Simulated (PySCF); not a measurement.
# AlNH4O2 (SMILES [NH2][Al]([OH])[OH]) at 4 levels

We compute a comparison of 4 runs (PBE/STO-3G, PBE/def2-SVP, PBE/def2-TZVP, PBE/def2-TZVPP) of AlNH4O2. 

The calculation is run with PySCF 2.14.0.

3 further runs of the same task are left out: 3 set aside as unsound or not needed.

## 1. The molecule

The species is AlNH4O2 (8 atoms), meant as a singlet with charge 0. As SMILES, `[NH2][Al]([OH])[OH]`. The coordinates come from a PBE0-D4/def2-TZVP relaxation. This is one conformer, not always the lowest.

Bond lengths: N1–Al2 1.760 Å, Al2–O3 1.695 Å, Al2–O4 1.692 Å, N1–H5 1.005 Å, N1–H6 1.006 Å, O3–H7 0.954 Å, O4–H8 0.955 Å. Angles: N1–Al2–O3 123.6°, N1–Al2–O4 117.6°, O3–Al2–O4 118.8°, Al2–N1–H5 126.0°, Al2–N1–H6 123.5°, Al2–O3–H7 124.8°, Al2–O4–H8 122.2°, H5–N1–H6 110.5°.

## 2. The energy at PBE/STO-3G (run 1)

input.py

```python
from pyscf import gto, dft

mol = gto.M(
    atom='''
N     -0.453400     1.370900     0.159000
Al     0.021900    -0.314300    -0.015200
O      1.569400    -0.806100    -0.500900
O     -1.140100    -1.496100     0.324200
H      0.132800     2.170000    -0.009000
H     -1.372600     1.662000     0.447700
H      2.287000    -0.213800    -0.712700
H     -0.952800    -2.429800     0.251200
''',
    max_memory=1860,
    basis='sto-3g',
    verbose=3,
)

calc0 = dft.RKS(mol)
calc0.xc = 'pbe'
calc0.grids.level = 4
calc0.conv_tol = 1e-10
calc0.kernel()
if not calc0.converged:
    calc0 = calc0.newton().run(calc0.mo_coeff, calc0.mo_occ)

etot = calc0.e_tot
print('E = %.10f Eh' % etot)
```

Launch:

```sh
$ OMP_NUM_THREADS=1 python input.py
```

Output:

```text
converged SCF energy = -443.953785586349
E = -443.9537855863 Eh
```

Wall time 3.9 s (1 thread of AMD EPYC 7R13 (Zen 3), shared host); peak memory 0.23 GiB.

## 3. A single-point energy at PBE/def2-SVP (run 2)

job.py

```python
# [NH2][Al]([OH])[OH]
from pyscf import gto, dft

system = gto.M(
    atom='''
N     -0.856802     2.590626     0.300466
Al     0.041385    -0.593941    -0.028724
O      2.965736    -1.523308    -0.946564
O     -2.154477    -2.827219     0.612649
H      0.250956     4.100706    -0.017008
H     -2.593838     3.140725     0.846030
H      4.321804    -0.404023    -1.346808
H     -1.800531    -4.591657     0.474699
''',
    verbose=4,
    basis='def2-svp',
    charge=0,
    unit='bohr',
    max_memory=1860,
)

mf = dft.RKS(system)
mf.xc = 'pbe'
mf.conv_tol = 1e-10
mf.grids.level = 4
mf.kernel()
if not mf.converged:
    mf = mf.newton().run(mf.mo_coeff, mf.mo_occ)

energy = mf.e_tot
print('Final energy', energy)
```

Launch:

```sh
$ OMP_NUM_THREADS=1 python job.py
```

Output:

```text
PySCF version 2.14.0

[... 81 lines left out ...]
converged SCF energy = -449.572504792077
Final energy -449.5725047920772
```

Run time: 7.2 s. Hardware: 1 thread of AMD EPYC 7R13 (Zen 3), shared host; peak memory 0.39 GiB.

Run 3 isn't shown in full; the table further down has it.

## 4. A single-point energy at PBE/def2-TZVPP (run 4)

calc.py

```python
from pyscf import gto, dft

molecule = gto.M(
    atom=[
    ('N', (-0.453400, 1.370900, 0.159000)),
    ('Al', (0.021900, -0.314300, -0.015200)),
    ('O', (1.569400, -0.806100, -0.500900)),
    ('O', (-1.140100, -1.496100, 0.324200)),
    ('H', (0.132800, 2.170000, -0.009000)),
    ('H', (-1.372600, 1.662000, 0.447700)),
    ('H', (2.287000, -0.213800, -0.712700)),
    ('H', (-0.952800, -2.429800, 0.251200)),
],
    max_memory=1860,
    basis='def2-tzvpp',
    spin=0,
    verbose=3,
)

myscf = dft.RKS(molecule)
myscf.xc = 'pbe'
myscf.grids.level = 4
myscf.conv_tol = 1e-10
myscf.kernel()
if not myscf.converged:
    myscf = myscf.newton().run(myscf.mo_coeff, myscf.mo_occ)

etot = myscf.e_tot
print('Final energy', etot)
```

Launch:

```sh
$ OMP_NUM_THREADS=1 python calc.py
```

Output:

```text
converged SCF energy = -449.934256891624
Final energy -449.93425689162393
```

Wall time 22 s (1 thread of AMD EPYC 7R13 (Zen 3), shared host); peak memory 1.8 GiB.

## 5. The series

```csv
run,level,energy (Eh),dipole moment (D),HOMO energy (eV),LUMO energy (eV),wall time
1,PBE/STO-3G,-443.953786,1.15,-0.99,5.51,3.9 s
2,PBE/def2-SVP,-449.572505,1.68,-5.46,-0.65,7.2 s
3,PBE/def2-TZVP,-449.928705,1.61,-5.87,-0.99,16 s
4,PBE/def2-TZVPP,-449.934257,1.57,-5.88,-1.00,22 s
```

Convergence of the total energy of singlet AlNH4O2 with the basis set, against the last point:

```csv
basis set,from the last (mEh),wall time
STO-3G,+5980.471,3.9 s
def2-SVP,+361.752,7.2 s
def2-TZVP,+5.552,16 s
def2-TZVPP,+0.000,22 s
```

Convergence of the dipole moment of singlet AlNH4O2 with the basis set, against the last point:

```csv
basis set,from the last (D),wall time
STO-3G,-0.4242,3.9 s
def2-SVP,+0.1113,7.2 s
def2-TZVP,+0.0398,16 s
def2-TZVPP,+0.0000,22 s
```

## 6. Results

| quantity | value |
| --- | --- |
| run 4: total energy | -449.93426 Eh |
| run 4: dipole moment | 1.57 D |
| run 4: HOMO energy | -5.88 eV |
| run 4: LUMO energy | -1.00 eV |
| run 4: HOMO–LUMO gap | 4.88 eV |

In words: The dipole moment (its size) runs from 1.15 D (PBE/STO-3G) to 1.68 D (PBE/def2-SVP). The HOMO–LUMO gap runs from 4.82 eV (PBE/def2-SVP) to 6.50 eV (PBE/STO-3G). In run 1 the basis is minimal, so the values are rough. All runs together took 49 s, the longest 22 s.
